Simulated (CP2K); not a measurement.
# InCl2F (SMILES [F][In]([Cl])[Cl]) at PBE/DZVP-MOLOPT-SR-GTH (core potential)

Aim: the vertical singlet–triplet gap of InCl2F at PBE/DZVP-MOLOPT-SR-GTH (core potential), from 2 runs. 

Program for the calculation: CP2K 2026.2.

5 further runs of the same task are left out: 4 that didn't finish, 1 set aside as unsound or not needed.

## 1. The system as given

InCl2F: 4 atoms, total charge 0, spin state singlet. As SMILES, `[F][In]([Cl])[Cl]`. The coordinates come from a PBE0-D4/def2-TZVP relaxation.

Bond lengths: F1–In2 1.926 Å, In2–Cl3 2.285 Å, In2–Cl4 2.285 Å. Angles: F1–In2–Cl3 117.6°, F1–In2–Cl4 117.6°, Cl3–In2–Cl4 124.8°.

## 2. A single-point energy at PBE/DZVP-MOLOPT-SR-GTH (core potential)

qs.inp

```
&GLOBAL
  PROJECT_NAME qs
  RUN_TYPE ENERGY
  PRINT_LEVEL MEDIUM
&END GLOBAL
&FORCE_EVAL
  METHOD QS
  &DFT
    BASIS_SET_FILE_NAME BASIS_MOLOPT
    POTENTIAL_FILE_NAME GTH_POTENTIALS
    &QS
      METHOD GPW
      EPS_DEFAULT 1.0E-10
    &END QS
    &MGRID
      CUTOFF 400
      REL_CUTOFF 50
      NGRIDS 4
    &END MGRID
    &POISSON
      PERIODIC NONE
      POISSON_SOLVER MULTIPOLE
    &END POISSON
    &SCF
      SCF_GUESS ATOMIC
      EPS_SCF 1.0E-06
      MAX_SCF 150
      ADDED_MOS 3
      &DIAGONALIZATION
        ALGORITHM STANDARD
      &END DIAGONALIZATION
      &MIXING
        METHOD BROYDEN_MIXING
        ALPHA 0.3
        NBUFFER 8
      &END MIXING
    &END SCF
    &XC
      &XC_FUNCTIONAL PBE
      &END XC_FUNCTIONAL
    &END XC
    &PRINT
      &MOMENTS
        PERIODIC F
        REFERENCE COM
        MAX_MOMENT 1
      &END MOMENTS
      &MO ON
        ENERGIES T
        OCCUPATION_NUMBERS T
        NDIGITS 6
        &EACH
          QS_SCF 0
        &END EACH
        ADD_LAST NUMERIC
      &END MO
      &HIRSHFELD OFF
      &END HIRSHFELD
    &END PRINT
  &END DFT
  &SUBSYS
    &CELL
      ABC 9.6 9.9 10.2
      PERIODIC NONE
    &END CELL
    &COORD
      F      5.128150     6.412700     6.708950
      In     4.916350     5.429800     5.065650
      Cl     6.097450     3.487300     4.834250
      Cl     3.502550     6.292300     3.491050
    &END COORD
    &KIND F
      BASIS_SET DZVP-MOLOPT-SR-GTH-q7
      POTENTIAL GTH-PBE-q7
    &END KIND
    &KIND In
      BASIS_SET DZVP-MOLOPT-SR-GTH-q13
      POTENTIAL GTH-PBE-q13
    &END KIND
    &KIND Cl
      BASIS_SET DZVP-MOLOPT-SR-GTH-q7
      POTENTIAL GTH-PBE-q7
    &END KIND
  &END SUBSYS
&END FORCE_EVAL
```

Run with:

```
OMP_NUM_THREADS=1 cp2k.psmp -i qs.inp > qs.out 2>&1
```

Output:

```text
CP2K| version string:                                       CP2K version 2026.2
[...]
 GLOBAL| Method name                                                        CP2K
[...]
 GLOBAL| Run type                                                         ENERGY
[...]
 DFT| Spin restricted Kohn-Sham (RKS) calculation                            RKS
 DFT| Multiplicity                                                             1
[...]
 DFT| Charge                                                                   0
[...]
 FUNCTIONAL| PBE:
 QS| Method:                                                                 GPW
[...]
 QS| Density cutoff [a.u.]:                                                200.0
[...]
 QS| Relative density cutoff [a.u.]:                                        25.0
[...]
                             - Atoms:                                          4
[...]
                             - Spherical basis functions:                     64
[...]
 Number of electrons:                                                         34
[...]
     1 NoMix/Diag. 0.30E+00    1.1     1.52837609      -110.4886729552 -1.10E+02
[...]
    20 Broy./Diag. 0.30E+00    1.3     0.00000035      -110.5839905969  4.43E-06
  *** SCF run converged in    20 steps ***
[...]
  Overlap energy of the core charge distribution:               0.00000000975302
  Self energy of the core charge distribution:               -221.69094909027476
  Core Hamiltonian energy:                                     61.85217518941276
  Hartree energy:                                              67.17857436369322
  Exchange-correlation energy:                                -17.92379106948761
  Total energy:                                              -110.58399059690338
[...]
                     Mulliken Population Analysis
 #  Atom  Element  Kind  Atomic population                           Net charge
       1     F        1          7.404124                             -0.404124
       2     In       2         12.312977                              0.687023
       3     Cl       3          7.141236                             -0.141236
       4     Cl       3          7.141663                             -0.141663
 # Total charge                             34.000000                  0.000000
[...]
  Dipole moment [Debye]
    X= -0.1159117E+00 Y= -0.5785898E+00 Z= -0.9650085E+00  Total=      1.1311247
 ENERGY| Total FORCE_EVAL ( QS ) energy [hartree]           -110.583990596903377
[...]
```

Wall time 26 s (1 thread of Arm Neoverse V1, shared host); peak memory 1.3 GiB.

## 3. The triplet

mol.inp

```
&GLOBAL
  PROJECT_NAME mol
  RUN_TYPE ENERGY
  PRINT_LEVEL MEDIUM
&END GLOBAL

&FORCE_EVAL
  METHOD Quickstep
  &DFT
    BASIS_SET_FILE_NAME BASIS_MOLOPT
    POTENTIAL_FILE_NAME GTH_POTENTIALS
    CHARGE 0
    MULTIPLICITY 3
    LSD T
    &QS
      METHOD GPW
      EPS_DEFAULT 1.0E-10
    &END QS
    &MGRID
      CUTOFF 400
      REL_CUTOFF 50
      NGRIDS 4
    &END MGRID
    &POISSON
      PERIODIC NONE
      POISSON_SOLVER MULTIPOLE
    &END POISSON
    # SCF settings
    &SCF
      SCF_GUESS ATOMIC
      EPS_SCF 1.0E-05
      MAX_SCF 40
      &OT ON
        MINIMIZER CG
        PRECONDITIONER FULL_ALL
      &END OT
      &OUTER_SCF
        EPS_SCF 1.0E-05
        MAX_SCF 5
      &END OUTER_SCF
    &END SCF
    # exchange and correlation
    &XC
      &XC_FUNCTIONAL PBE
      &END XC_FUNCTIONAL
    &END XC
    # extra output
    &PRINT
      &MOMENTS
        PERIODIC F
        REFERENCE COM
        MAX_MOMENT 1
      &END MOMENTS
      &MO_CUBES
        NLUMO 2
        NHOMO -1
        WRITE_CUBE F
      &END MO_CUBES
      &HIRSHFELD OFF
      &END HIRSHFELD
    &END PRINT
  &END DFT
  &SUBSYS
    # box in angstrom
    &CELL
      ABC [angstrom] 9.6 9.9 10.2
      PERIODIC NONE
    &END CELL
    &COORD
      F      5.128150     6.412700     6.708950
      In     4.916350     5.429800     5.065650
      Cl     6.097450     3.487300     4.834250
      Cl     3.502550     6.292300     3.491050
    &END COORD
    &KIND F
      BASIS_SET DZVP-MOLOPT-SR-GTH-q7
      POTENTIAL GTH-PBE-q7
    &END KIND
    &KIND In
      BASIS_SET DZVP-MOLOPT-SR-GTH-q13
      POTENTIAL GTH-PBE-q13
    &END KIND
    &KIND Cl
      BASIS_SET DZVP-MOLOPT-SR-GTH-q7
      POTENTIAL GTH-PBE-q7
    &END KIND
  &END SUBSYS
&END FORCE_EVAL
```

Run with:

```
OMP_NUM_THREADS=1 cp2k.psmp mol.inp > mol.out
```

Output:

```text
CP2K| version string:                                       CP2K version 2026.2
[...]
 GLOBAL| Method name                                                        CP2K
[...]
 GLOBAL| Run type                                                         ENERGY
[...]
 DFT| Spin unrestricted (spin-polarized) Kohn-Sham calculation               UKS
 DFT| Multiplicity                                                             3
[...]
 DFT| Charge                                                                   0
[...]
 FUNCTIONAL| PBE:
 QS| Method:                                                                 GPW
[...]
 QS| Density cutoff [a.u.]:                                                200.0
[...]
 QS| Relative density cutoff [a.u.]:                                        25.0
[...]
                             - Atoms:                                          4
[...]
                             - Spherical basis functions:                     64
[...]
 Number of electrons:                                                         18
[...]
     1 OT CG       0.15E+00    1.8     0.10552274      -108.5585590068 -1.09E+02
[...]
    26 OT CG       0.22E+00    1.9     0.00000620      -110.4226559348 -2.52E-08
  *** SCF run converged in    26 steps ***
[...]
  Overlap energy of the core charge distribution:               0.00000000975302
  Self energy of the core charge distribution:               -221.69094909027476
  Core Hamiltonian energy:                                     62.02163871163862
  Hartree energy:                                              67.14993122625953
  Exchange-correlation energy:                                -17.90327679215323
  Total energy:                                              -110.42265593477683
[...]
                     Mulliken Population Analysis
 #  Atom  Element  Kind  Atomic population (alpha,beta) Net charge  Spin moment
       1     F        1         3.769646     3.556076    -0.325721     0.213570
       2     In       2         6.709714     5.977148     0.313139     0.732566
       3     Cl       3         3.760385     3.232906     0.006709     0.527479
       4     Cl       3         3.760256     3.233871     0.005873     0.526385
 # Total charge and spin       18.000000    16.000000     0.000000     2.000000
[...]
  Dipole moment [Debye]
    X= -0.2254953E+00 Y= -0.1120590E+01 Z= -0.1865319E+01  Total=      2.1876895
[...]
 HOMO - LUMO gap [eV] :    0.048351
 ENERGY| Total FORCE_EVAL ( QS ) energy [hartree]           -110.422655934776827
[...]
```

Wall time 3.4 min (1 thread of Arm Neoverse V1, shared host); peak memory 0.95 GiB.

## 4. What came out

At PBE/DZVP-MOLOPT-SR-GTH (core potential):

| quantity | value |
| --- | --- |
| singlet: total energy | -110.58399 Eh |
| singlet: dipole moment | 1.13 D |
| singlet: HOMO energy | -8.15 eV |
| singlet: LUMO energy | -3.87 eV |
| singlet: HOMO–LUMO gap | 4.28 eV |
| triplet: total energy | -110.42266 Eh |
| triplet: dipole moment | 2.19 D |
| triplet: HOMO energy (highest over α and β) | -3.96 eV |
| triplet: ⟨S²⟩ | 2.002 |
| vertical energy of the triplet above the singlet | 4.390 eV |

In words: At this shape the triplet lies 4.39 eV (101 kcal/mol) above the singlet.
